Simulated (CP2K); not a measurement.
# GeSiH6 (SMILES [SiH3][GeH3]): PM3

What is the vertical singlet–triplet gap of GeSiH6 at PM3? 

Program for the calculation: CP2K 2026.2.

3 further runs of the same task are left out: 3 set aside as unsound or not needed.

**1. The molecule**

The species is GeSiH6 (8 atoms), meant as a singlet with charge 0. SMILES: `[SiH3][GeH3]`. The coordinates come from a PBE0-D4/def2-TZVP relaxation.

Bond lengths: Si1–Ge2 2.378 Å, Si1–H3 1.487 Å, Si1–H4 1.487 Å, Si1–H5 1.487 Å, Ge2–H6 1.538 Å, Ge2–H7 1.538 Å, Ge2–H8 1.538 Å. Some angles: Si1–Ge2–H6 110.6°, Si1–Ge2–H7 110.6°, Si1–Ge2–H8 110.6°, Ge2–Si1–H3 110.1°, Ge2–Si1–H4 110.1°, Ge2–Si1–H5 110.1°, H6–Ge2–H7 108.3°, H6–Ge2–H8 108.3°, H7–Ge2–H8 108.3°, H3–Si1–H4 108.8°.

**2. A single-point energy at PM3**

Input file run.inp:

```
&FORCE_EVAL
  METHOD QUICKSTEP
  &DFT
    ! Quickstep
    &QS
      METHOD PM3
      EPS_DEFAULT 1.0E-10
      &SE
        &COULOMB
          CUTOFF [angstrom] 50
          RC_RANGE [angstrom] 0
        &END COULOMB
        &EXCHANGE
          CUTOFF [angstrom] 50
          RC_RANGE [angstrom] 0
        &END EXCHANGE
      &END SE
    &END QS
    &POISSON
      PERIODIC NONE
      POISSON_SOLVER ANALYTIC
    &END POISSON
    &SCF
      SCF_GUESS ATOMIC
      EPS_SCF 1.0E-06
      MAX_SCF 100
      &DIAGONALIZATION
        ALGORITHM STANDARD
      &END DIAGONALIZATION
      &MIXING
        METHOD DIRECT_P_MIXING
        ALPHA 0.4
      &END MIXING
    &END SCF
    ! extra output
    &PRINT
      &MOMENTS
        PERIODIC F
        REFERENCE COM
        MAX_MOMENT 1
      &END MOMENTS
      &MO ON
        ENERGIES T
        OCCUPATION_NUMBERS T
        NDIGITS 6
        &EACH
          QS_SCF 0
        &END EACH
        ADD_LAST NUMERIC
      &END MO
      &HIRSHFELD OFF
      &END HIRSHFELD
    &END PRINT
  &END DFT
  &SUBSYS
    &CELL
      ABC 13.8 13.1 14
      PERIODIC NONE
    &END CELL
    &COORD
      Si     6.353600     6.957350     5.986750
      Ge     7.400000     6.177050     7.974350
      H      4.975400     7.428050     6.286050
      H      6.279500     5.862450     4.983650
      H      7.131100     8.085350     5.409550
      H      7.489400     7.304450     9.016350
      H      8.824600     5.680350     7.676050
      H      6.601000     5.014650     8.587050
    &END COORD
  &END SUBSYS
&END FORCE_EVAL

&GLOBAL
  PROJECT_NAME run
  RUN_TYPE ENERGY
  PRINT_LEVEL MEDIUM
&END GLOBAL
```

Command:

```bash
$ OMP_NUM_THREADS=1 cp2k.psmp -i run.inp -o run.out
```

Output:

```text
CP2K| version string:                                       CP2K version 2026.2
[...]
 GLOBAL| Method name                                                        CP2K
[...]
 GLOBAL| Run type                                                         ENERGY
[...]
                             - Atoms:                                          8
[...]
                             - Spherical basis functions:                     14
[...]
 Number of electrons:                                                         14
[...]
     1 P_Mix/Diag. 0.40E+00    0.0     0.79420076        -6.5894458025 -6.59E+00
[...]
    16 DIIS/Diag.  0.14E-06    0.0     0.00000038        -9.2262837637 -8.46E-12
  *** SCF run converged in    16 steps ***
  Core-core repulsion energy [eV]:                            374.11620815299835
  Core Hamiltonian energy [eV]:                              -339.49283311425557
  Two-electron integral energy [eV]:                         -571.36664820682427
  Electronic energy [eV]:                                    -625.17615721766776
  Total energy [eV]:                                         -251.05994906466935
  Atomic reference energy [eV]:                               252.38120078847214
  Heat of formation [kcal/mol]:                                30.46879098877002
[...]
 SE_DIPOLE| Moment [Debye]          0.32218366      -0.24013552       0.61264120
 SE_DIPOLE| Derivative [a.u.]       0.00000000       0.00000000       0.00000000
 ENERGY| Total FORCE_EVAL ( QS ) energy [hartree]             -9.226283763741002
[...]
```

Run time: 0.26 s. Hardware: 1 thread of Arm Neoverse V1, shared host.

**3. The triplet at the same level**

Input file molecule.inp:

```
&GLOBAL
    PROJECT_NAME molecule
    RUN_TYPE ENERGY
    PRINT_LEVEL MEDIUM
&END GLOBAL
&FORCE_EVAL
    METHOD QUICKSTEP
    &DFT
        MULTIPLICITY 3
        SPIN_POLARIZED T
        &QS
            METHOD PM3
            EPS_DEFAULT 1.0E-10
            &SE
                &COULOMB
                    CUTOFF [angstrom] 50
                    RC_RANGE [angstrom] 0
                &END COULOMB
                &EXCHANGE
                    CUTOFF [angstrom] 50
                    RC_RANGE [angstrom] 0
                &END EXCHANGE
            &END SE
        &END QS
        # no periodic images
        &POISSON
            PERIODIC NONE
            POISSON_SOLVER ANALYTIC
        &END POISSON
        &SCF
            SCF_GUESS ATOMIC
            EPS_SCF 1.0E-06
            MAX_SCF 100
            &DIAGONALIZATION
                ALGORITHM STANDARD
            &END DIAGONALIZATION
            &MIXING
                METHOD DIRECT_P_MIXING
                ALPHA 0.4
            &END MIXING
        &END SCF
        # extra output
        &PRINT
            &MOMENTS
                PERIODIC F
                REFERENCE COM
                MAX_MOMENT 1
            &END MOMENTS
            &MO ON
                ENERGIES T
                OCCUPATION_NUMBERS T
                NDIGITS 6
                &EACH
                    QS_SCF 0
                &END EACH
                ADD_LAST NUMERIC
            &END MO
            &HIRSHFELD OFF
            &END HIRSHFELD
        &END PRINT
    &END DFT
    # structure
    &SUBSYS
        &CELL
            ABC 13.8 13.1 14
            PERIODIC NONE
        &END CELL
        &COORD
            Si     6.353600     6.957350     5.986750
            Ge     7.400000     6.177050     7.974350
            H      4.975400     7.428050     6.286050
            H      6.279500     5.862450     4.983650
            H      7.131100     8.085350     5.409550
            H      7.489400     7.304450     9.016350
            H      8.824600     5.680350     7.676050
            H      6.601000     5.014650     8.587050
        &END COORD
    &END SUBSYS
&END FORCE_EVAL
```

Command:

```bash
$ OMP_NUM_THREADS=1 cp2k.psmp -i molecule.inp > molecule.out 2>&1
```

Output:

```text
CP2K| version string:                                       CP2K version 2026.2
[...]
 GLOBAL| Method name                                                        CP2K
[...]
 GLOBAL| Run type                                                         ENERGY
[...]
                             - Atoms:                                          8
[...]
                             - Spherical basis functions:                     14
[...]
 Number of electrons:                                                          8
[...]
     1 P_Mix/Diag. 0.40E+00    0.0     0.44584627        -6.5894458025 -6.59E+00
[...]
    22 DIIS/Diag.  0.43E-06    0.0     0.00000099        -9.1306710595 -1.12E-11
  *** SCF run converged in    22 steps ***
  Core-core repulsion energy [eV]:                            374.11620815299835
  Core Hamiltonian energy [eV]:                              -335.17731511492127
  Two-electron integral energy [eV]:                         -574.79417621010157
  Electronic energy [eV]:                                    -622.57440321997206
  Total energy [eV]:                                         -248.45819506697370
  Atomic reference energy [eV]:                               252.38120078847214
  Heat of formation [kcal/mol]:                                90.46666825308586
[...]
 SE_DIPOLE| Moment [Debye]          0.10496613      -0.07860230       0.19949613
 SE_DIPOLE| Derivative [a.u.]       0.00000000       0.00000000       0.00000000
 ENERGY| Total FORCE_EVAL ( QS ) energy [hartree]             -9.130671059462134
[...]
```

It took 0.29 s on 1 thread of Arm Neoverse V1, shared host.

**4. Results**

Level: PM3.

```
                                        quantity          value
                           singlet: total energy    -9.22628 Eh
                          singlet: dipole moment         0.73 D
                            singlet: HOMO energy      -10.53 eV
                      singlet: heat of formation  30.5 kcal/mol
                           triplet: total energy    -9.13067 Eh
                          triplet: dipole moment         0.24 D
     triplet: HOMO energy (highest over α and β)       -7.81 eV
                      triplet: heat of formation  90.5 kcal/mol
vertical energy of the triplet above the singlet       2.602 eV
```

At this shape the triplet lies 2.60 eV (251 kJ/mol) above the singlet.
